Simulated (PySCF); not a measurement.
# FeH₆S₆ (-3): ligand-field states, part 2 of 3

PySCF 2.14.0. Atoms count from 0. The steps go on from the part before.

## 4. Ligand-field states: state-averaged CASSCF (axial bond length × 0.95) in water

Job settings and geometry (Å):

```
{"job": {"kind": "lf", "basis": {"metal": "x2c-TZVPall", "ligand": "x2c-SVPall"}, "nevpt": true, "solvent": "water", "reuse": true}, "charge": -3, "metal": "Fe", "open_shell": "d5"}
Fe     0.000000     0.000000     0.000000
S      0.000000     0.000000     2.265700
H      1.320000     0.000000     2.515700
S      0.000000     0.000000    -2.265700
H     -1.320000     0.000000    -2.515700
S      2.385000     0.000000     0.000000
H      2.635000     1.320000     0.000000
S     -2.385000     0.000000     0.000000
H     -2.635000    -1.320000     0.000000
S      0.000000     2.385000     0.000000
H      0.000000     2.635000     1.320000
S     -0.000000    -2.385000     0.000000
H     -0.000000    -2.635000    -1.320000
```

Level: state-averaged CASSCF of the metal d shell, SC-NEVPT2 on the averaged canonical orbitals, state-interaction spin-orbit coupling.

The program printed:

```text
basis functions 186, electrons 131, active (5e, 5o)
start from the orbitals of the previous structure
stage 1: DIIS on the effective Fock matrix, level shift 0.30
cycle   1  E = -3663.9128371566  dE = -3.664e+03  max|g| = 3.982e+00
cycle   2  E = -3665.6860143874  dE = -1.773e+00  max|g| = 3.113e-01
cycle   3  E = -3665.7419910545  dE = -5.598e-02  max|g| = 3.503e-01
cycle   4  E = -3665.4082292549  dE =  3.338e-01  max|g| = 5.325e-01
cycle   5  E = -3664.4044653408  dE =  1.004e+00  max|g| = 9.271e-01
cycle   6  E = -3662.8315550732  dE =  1.573e+00  max|g| = 1.564e+00
cycle   7  E = -3661.2504938895  dE =  1.581e+00  max|g| = 1.813e+00
cycle   8  E = -3660.6167208503  dE =  6.338e-01  max|g| = 1.941e+00
cycle   9  E = -3660.3525029447  dE =  2.642e-01  max|g| = 2.006e+00
cycle  10  E = -3660.2992669563  dE =  5.324e-02  max|g| = 1.999e+00
cycle  11  E = -3660.2726022936  dE =  2.666e-02  max|g| = 2.004e+00
cycle  12  E = -3660.3147158276  dE = -4.211e-02  max|g| = 2.003e+00
cycle  13  E = -3660.5335732867  dE = -2.189e-01  max|g| = 1.945e+00
cycle  14  E = -3661.6337375825  dE = -1.100e+00  max|g| = 1.799e+00
cycle  15  E = -3664.4606808657  dE = -2.827e+00  max|g| = 7.064e-01
stage 2: quasi-Newton rotations from the point of smallest gradient
cycle  17  E = -3665.7616834636  dE = -7.567e-02  max|g| = 3.745e-01
cycle  18  E = -3665.8386109868  dE = -7.693e-02  max|g| = 8.596e-02
cycle  19  E = -3665.8464555608  dE = -7.845e-03  max|g| = 1.152e-02
cycle  20  E = -3665.8468291218  dE = -3.736e-04  max|g| = 4.105e-03
cycle  21  E = -3665.8469037934  dE = -7.467e-05  max|g| = 1.554e-03
cycle  22  E = -3665.8469138078  dE = -1.001e-05  max|g| = 3.298e-04
cycle  23  E = -3665.8469149851  dE = -1.177e-06  max|g| = 1.228e-04
cycle  24  E = -3665.8469151151  dE = -1.300e-07  max|g| = 6.190e-05
cycle  25  E = -3665.8469151346  dE = -1.949e-08  max|g| = 1.631e-05
cycle  26  E = -3665.8469151374  dE = -2.838e-09  max|g| = 7.299e-06
converged average energy = -3665.8469151374

 mult deg   label        CASSCF/cm-1   NEVPT2/cm-1
   2   1   2Ag                 0.0           0.0
   6   1   6Ag            -24517.6         845.1
   2   1   2Ag               236.7        1336.7
   2   1   2Ag               411.0        1626.8
   4   1   4Ag             -6892.5        4953.7
   4   1   4Ag             -6387.2        6492.5
   4   1   4Ag             -4119.2        9364.4
   4   1   4Ag             -1076.3       11262.0
   4   1   4Ag              1267.9       15671.1
   4   1   4Ag              1809.7       17252.9
   2   1   2Ag              6859.0       18582.8
   2   1   2Ag              7392.0       20132.8
   2   1   2Ag              8764.5       21147.8
   2   1   2Ag             10007.4       21992.7
   2   1   2Ag              8973.2       22277.2
   2   1   2Ag             10587.7       23546.5
   2   1   2Ag             12229.6       25760.2
   4   1   4Ag              4051.6       25828.8
   2   1   2Ag             13131.3       26082.7
   4   1   4Ag              3821.1       26277.9
   4   1   4Ag              4645.3       27021.6
   2   1   2Ag             13727.7       27954.2
   2   1   2Ag             17346.1       28173.4
   4   1   4Ag             10894.4       30661.8
   4   1   4Ag             10565.6       30865.1
   4   1   4Ag             11109.5       30922.2
   4   1   4Ag             11742.4       32315.8
   4   1   4Ag             12099.0       32818.2
   2   1   2Ag             20089.0       34581.2
   2   1   2Ag             18854.6       35151.1
   2   1   2Ag             22449.1       35177.2
   2   1   2Ag             19703.4       35682.3
   2   1   2Ag             19676.0       35939.4
   2   1   2Ag             22809.7       36168.3
   2   1   2Ag             21025.1       36349.5
   2   1   2Ag             18902.9       37100.8
   2   1   2Ag             19882.9       37767.0
   2   1   2Ag             16482.7       38124.1
   2   1   2Ag             20752.5       39387.1
   4   1   4Ag             22054.2       39839.7
   2   1   2Ag             25233.9       40179.2
   2   1   2Ag             26533.4       43738.5
   2   1   2Ag             25318.1       43784.6
   2   1   2Ag             26770.8       44126.3
   4   1   4Ag             19275.9       44495.9
   2   1   2Ag             26829.6       44765.1
   4   1   4Ag             20290.5       44812.3
   4   1   4Ag             20815.2       45235.4
   2   1   2Ag             27242.0       45620.5
   2   1   2Ag             29213.0       45697.2
   2   1   2Ag             29926.3       47468.3
   2   1   2Ag             29643.4       47568.3
   2   1   2Ag             28772.3       48426.2
   2   1   2Ag             30043.3       48846.9
   2   1   2Ag             30500.2       49395.8
   2   1   2Ag             34480.1       49975.7
   2   1   2Ag             30732.9       50673.0
   4   1   4Ag             29771.5       50686.0
   4   1   4Ag             30161.9       51490.2
   4   1   4Ag             30558.1       52724.4

spin-orbit levels / cm-1
      0.00  x2  2Ag 0.92 2Ag 0.04
    923.69  x2  6Ag 0.97
    940.16  x2  6Ag 0.99
    946.45  x2  6Ag 0.99
   1385.21  x2  2Ag 0.74 2Ag 0.17 2Ag 0.06
   1861.27  x2  2Ag 0.78 2Ag 0.20
   5144.09  x2  4Ag 0.98
   5161.89  x2  4Ag 0.98
   6676.19  x2  4Ag 0.99
   6687.07  x2  4Ag 0.99
   9528.24  x2  4Ag 1.00
   9538.39  x2  4Ag 0.99
  11404.15  x2  4Ag 1.00
  11408.26  x2  4Ag 1.00
  15808.54  x2  4Ag 1.00
  15811.12  x2  4Ag 1.00
  17386.84  x2  4Ag 1.00
  17388.89  x2  4Ag 1.00
  18692.02  x2  2Ag 0.99
  20248.50  x2  2Ag 0.98
  21301.69  x2  2Ag 0.99
  22107.48  x2  2Ag 0.91 2Ag 0.07
  22409.84  x2  2Ag 0.91 2Ag 0.07
  23668.89  x2  2Ag 0.98
  25659.97  x2  2Ag 0.56 4Ag 0.44
  26000.22  x2  4Ag 0.99
  26224.32  x2  2Ag 0.45 4Ag 0.31 2Ag 0.24
  26228.82  x2  2Ag 0.54 4Ag 0.25 2Ag 0.20
  26428.82  x2  4Ag 0.98
  26436.81  x2  4Ag 0.99
```

It took 43 s on 1 thread of Arm Neoverse N1, shared host; peak memory 0.63 GiB.

Warnings kept with the result: strongly covalent, metal-shell active space is small for this complex.

In short:

```csv
quantity,value
spin-orbit constant ζ,402 cm⁻¹
```

Powder susceptibility:

```csv
T (K),χT (cm³ K/mol),μ(eff)
2,0.581,2.15
20,0.591,2.17
100,0.637,2.26
300,0.869,2.64
```

## 5. Ligand-field states: state-averaged CASSCF (axial bond length × 1.05) in water

The job, as its differences from that of step 4:

```diff
@@ -2,6 +2,6 @@
 Fe     0.000000     0.000000     0.000000
-S      0.000000     0.000000     2.265700
-H      1.320000     0.000000     2.515700
-S      0.000000     0.000000    -2.265700
-H     -1.320000     0.000000    -2.515700
+S      0.000000     0.000000     2.504200
+H      1.320000     0.000000     2.754200
+S      0.000000     0.000000    -2.504200
+H     -1.320000     0.000000    -2.754200
 S      2.385000     0.000000     0.000000
```

Method: state-averaged CASSCF of the metal d shell, SC-NEVPT2 on the averaged canonical orbitals, state-interaction spin-orbit coupling.

The program printed:

```text
basis functions 186, electrons 131, active (5e, 5o)
start from the orbitals of the previous structure
stage 1: DIIS on the effective Fock matrix, level shift 0.30
cycle   1  E = -3662.7217050344  dE = -3.663e+03  max|g| = 4.300e+00
cycle   2  E = -3665.5500381488  dE = -2.828e+00  max|g| = 3.769e-01
cycle   3  E = -3665.7089619882  dE = -1.589e-01  max|g| = 5.069e-01
cycle   4  E = -3665.2827348487  dE =  4.262e-01  max|g| = 5.385e-01
cycle   5  E = -3664.7017825878  dE =  5.810e-01  max|g| = 7.505e-01
cycle   6  E = -3663.7412736362  dE =  9.605e-01  max|g| = 1.212e+00
cycle   7  E = -3662.2250360450  dE =  1.516e+00  max|g| = 1.730e+00
cycle   8  E = -3661.5013443424  dE =  7.237e-01  max|g| = 1.681e+00
cycle   9  E = -3661.1467135315  dE =  3.546e-01  max|g| = 1.758e+00
cycle  10  E = -3660.9972395218  dE =  1.495e-01  max|g| = 1.788e+00
cycle  11  E = -3661.4178354241  dE = -4.206e-01  max|g| = 1.683e+00
cycle  12  E = -3661.9201968881  dE = -5.024e-01  max|g| = 1.546e+00
cycle  13  E = -3662.1930623049  dE = -2.729e-01  max|g| = 1.477e+00
cycle  14  E = -3663.6954024224  dE = -1.502e+00  max|g| = 1.097e+00
cycle  15  E = -3665.0145303759  dE = -1.319e+00  max|g| = 5.376e-01
stage 2: quasi-Newton rotations from the point of smallest gradient
cycle  17  E = -3665.6891021497  dE = -1.391e-01  max|g| = 5.806e-01
cycle  18  E = -3665.8574272527  dE = -1.683e-01  max|g| = 9.939e-02
cycle  19  E = -3665.8817525662  dE = -2.433e-02  max|g| = 4.196e-02
cycle  20  E = -3665.8837734952  dE = -2.021e-03  max|g| = 7.732e-03
cycle  21  E = -3665.8841045982  dE = -3.311e-04  max|g| = 4.635e-03
cycle  22  E = -3665.8841869181  dE = -8.232e-05  max|g| = 1.489e-03
cycle  23  E = -3665.8842003881  dE = -1.347e-05  max|g| = 6.370e-04
cycle  24  E = -3665.8842023054  dE = -1.917e-06  max|g| = 2.714e-04
cycle  25  E = -3665.8842026301  dE = -3.246e-07  max|g| = 1.098e-04
cycle  26  E = -3665.8842026867  dE = -5.661e-08  max|g| = 7.689e-05
cycle  27  E = -3665.8842026978  dE = -1.112e-08  max|g| = 2.053e-05
cycle  28  E = -3665.8842026995  dE = -1.689e-09  max|g| = 7.368e-06
converged average energy = -3665.8842026995

 mult deg   label        CASSCF/cm-1   NEVPT2/cm-1
   6   1   6Ag                 0.0           0.0
   2   1   2Ag             29310.5        6253.9
   2   1   2Ag             29393.7        6298.3
   2   1   2Ag             29565.3        7320.5
   4   1   4Ag             20285.8        7757.2
   4   1   4Ag             21733.6        9551.8
   4   1   4Ag             22048.0       10563.4
   4   1   4Ag             26763.9       16061.7
   4   1   4Ag             27115.3       17165.8
   4   1   4Ag             28524.0       20169.6
   2   1   2Ag             34328.8       21804.8
   2   1   2Ag             35522.1       23471.0
   2   1   2Ag             36243.9       24066.2
   2   1   2Ag             35876.8       24506.6
   2   1   2Ag             37192.9       24935.9
   4   1   4Ag             29323.6       25871.7
   4   1   4Ag             29114.8       26209.4
   4   1   4Ag             29911.6       26949.4
   2   1   2Ag             38537.6       27021.9
   2   1   2Ag             38914.9       28092.2
   2   1   2Ag             40042.9       29709.5
   4   1   4Ag             36766.5       30433.1
   4   1   4Ag             36191.9       30547.4
   4   1   4Ag             36319.5       30664.6
   2   1   2Ag             40855.1       31069.0
   4   1   4Ag             37108.7       32329.8
   4   1   4Ag             37486.5       32811.0
   2   1   2Ag             45573.5       35249.5
   2   1   2Ag             45847.5       36028.6
   2   1   2Ag             44721.4       36115.4
   2   1   2Ag             48205.3       36248.4
   2   1   2Ag             46964.3       36612.4
   2   1   2Ag             48485.8       37260.0
   2   1   2Ag             45047.6       37386.9
   2   1   2Ag             46012.4       38001.1
   2   1   2Ag             42139.2       38549.9
   2   1   2Ag             46719.4       38940.4
   2   1   2Ag             50313.0       39303.4
   4   1   4Ag             47559.1       39956.8
   2   1   2Ag             45342.4       40310.7
   2   1   2Ag             52039.3       43202.4
   4   1   4Ag             43303.1       43350.9
   2   1   2Ag             51915.9       43892.8
   4   1   4Ag             43756.5       43916.5
   2   1   2Ag             51797.1       44555.8
   2   1   2Ag             53143.0       44597.5
   4   1   4Ag             44996.0       44844.3
   2   1   2Ag             52500.6       45952.0
   2   1   2Ag             52618.4       46199.1
   2   1   2Ag             55519.9       46993.8
   2   1   2Ag             55361.3       47215.1
   2   1   2Ag             55820.8       48271.0
   2   1   2Ag             55719.1       48796.1
   2   1   2Ag             54341.5       49004.2
   2   1   2Ag             55903.9       49012.7
   4   1   4Ag             54768.4       49501.1
   4   1   4Ag             54859.3       49931.5
   2   1   2Ag             56368.3       50252.9
   4   1   4Ag             55429.3       51240.4
   2   1   2Ag             60555.1       54319.5

spin-orbit levels / cm-1
      0.00  x2  6Ag 1.00
      2.40  x2  6Ag 1.00
      6.23  x2  6Ag 1.00
   5866.79  x2  2Ag 0.50 2Ag 0.40 2Ag 0.06
   6464.59  x2  2Ag 0.54 2Ag 0.41
   7222.89  x2  2Ag 0.70 4Ag 0.22 2Ag 0.04
   7863.63  x2  4Ag 0.95 2Ag 0.04
   8001.98  x2  4Ag 0.77 2Ag 0.22
   9615.15  x2  4Ag 0.99
   9640.16  x2  4Ag 0.98
  10624.49  x2  4Ag 0.99
  10649.13  x2  4Ag 0.98
  16080.93  x2  4Ag 0.99
  16091.18  x2  4Ag 1.00
  17195.17  x2  4Ag 1.00
  17205.14  x2  4Ag 0.99
  20187.68  x2  4Ag 0.99
  20194.39  x2  4Ag 1.00
  21789.99  x2  2Ag 0.98
  23435.29  x2  2Ag 0.95
  24108.35  x2  2Ag 0.99
  24442.22  x2  2Ag 0.88 2Ag 0.04 4Ag 0.04
  24930.55  x2  2Ag 0.88 4Ag 0.05 2Ag 0.05
  25943.11  x2  4Ag 0.95
  25985.49  x2  4Ag 0.92 2Ag 0.06
  26246.47  x2  4Ag 0.94
  26276.07  x2  4Ag 0.95
  26804.26  x2  4Ag 0.62 2Ag 0.33
  26970.57  x2  4Ag 0.96
  27258.20  x2  2Ag 0.60 4Ag 0.37
```

It took 45 s on 1 thread of Arm Neoverse N1, shared host; peak memory 0.59 GiB.

Warnings kept with the result: strongly covalent, metal-shell active space is small for this complex.

From this job:

```csv
quantity,value
spin-orbit constant ζ,407 cm⁻¹
```

Powder susceptibility:

```csv
T (K),χT (cm³ K/mol),μ(eff)
2,3.976,5.64
20,4.370,5.91
100,4.378,5.92
300,4.378,5.92
```

(Continued in part 3 of 3.)
